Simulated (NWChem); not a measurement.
Species: cyclopentadiene (C5H6); SMILES C1=CCC=C1

```xyz
11

C      0.7341     0.0000    -0.9982
C      1.1839     0.0000     0.2886
C      0.0000     0.0000     1.2154
C     -1.1839     0.0000     0.2886
C     -0.7341     0.0000    -0.9982
H      1.3590     0.0000    -1.9029
H      2.2307     0.0000     0.6209
H      0.0000     0.8851     1.8936
H      0.0000    -0.8851     1.8936
H     -2.2307     0.0000     0.6209
H     -1.3590     0.0000    -1.9029
```
Atoms are numbered in this order, from 1.

All runs: NWChem. Pople sets run with spherical d functions. Structure relaxed at the PBE-D3(BJ)/def2-SVP level. Total energies compare along this basis series because the functional is fixed.

```csv
level,basis functions,energy (Ha),highest occupied level (eV),orbital gap (eV),dipole (D)
PBE0/STO-3G,31,-191.5273,-4.30,6.58,0.55
PBE0/3-21G,57,-192.7991,-6.10,5.90,0.58
PBE0/6-31G*,82,-193.8589,-5.98,5.78,0.49
PBE0/6-31+G*,102,-193.8666,-6.25,5.66,0.55
PBE0/6-311G**,126,-193.9082,-6.22,…,0.51
```

Question: Fill in the missing entries.

Answer: 
- PBE0/6-311G**, orbital gap (eV): 5.73
